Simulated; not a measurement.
# Si3As4: the cost of one run

Method: DFT PBE, scalar-relativistic, plane waves, PAW.

## Step 1: The starting structure

The structure is tetragonal, space group I4/mmm (No. 139). The conventional cell has a = 7.696 Å, b = 7.696 Å, c = 5.454 Å, α = 90.00°, β = 90.00°, γ = 90.00°. Si (site symmetry -4m2) has 4 As at 1.90 Å as nearest neighbours. Around Si (site symmetry 4/mmm) lie 4 As at 2.53 Å. As (site symmetry m2m) is surrounded by 2 Si at 1.90 Å.

As a file:

```
CELL_PARAMETERS angstrom
-3.84819 3.84819 2.72676
3.84819 -3.84819 2.72676
3.84819 3.84819 -2.72676
ATOMIC_POSITIONS crystal
Si 0.75000 0.25000 0.50000
Si 0.25000 0.75000 0.50000
Si 0.00000 0.00000 0.00000
As 0.00000 0.67103 0.67103
As 0.00000 0.32897 0.32897
As 0.67103 0.00000 0.67103
As 0.32897 0.00000 0.32897
```

The cell is invented: random cell by space group and Wyckoff sites (I4/mmm, No. 139). The dimensions are guesses.

## Step 2: The guess as it stands, on a coarse mesh

Input file input.yaml:

```yaml
crystal:
  lattice:
    - [-3.84819, 3.84819, 2.72675944]
    - [3.84819, -3.84819, 2.72675944]
    - [3.84819, 3.84819, -2.72675944]
  atoms:
    - { symbol: Si, position: [0.75, 0.25, 0.5] }
    - { symbol: Si, position: [0.25, 0.75, 0.5] }
    - { symbol: Si, position: [0.0, 0.0, 0.0] }
    - { symbol: As, position: [0.0, 0.67103265, 0.67103265] }
    - { symbol: As, position: [0.0, 0.32896735, 0.32896735] }
    - { symbol: As, position: [0.67103265, 0.0, 0.67103265] }
    - { symbol: As, position: [0.32896735, 0.0, 0.32896735] }
basis:
  ecutwfc: 420
kpoints:
  mp_grid: { grid: [4, 4, 4] }
hamiltonian:
  xc: pbe
scf:
  occupations: { method: gaussian, width: 0.1 }
  lower_state_search: "off"
output:
  forces: true
  stress: true
  eigenvalues: true
```

Command:

```bash
$ dft run input.yaml --threads 1 --pin off --max-ram 2560MiB --backend cpu --events-out ev --progress --plain --runs-dir out
```

**Question.** How long does this run take on 1 thread of AMD EPYC 9R45 (Zen 5), shared host, and how much memory does it need?

About 1.9 s, with a peak of 0.5 GiB.
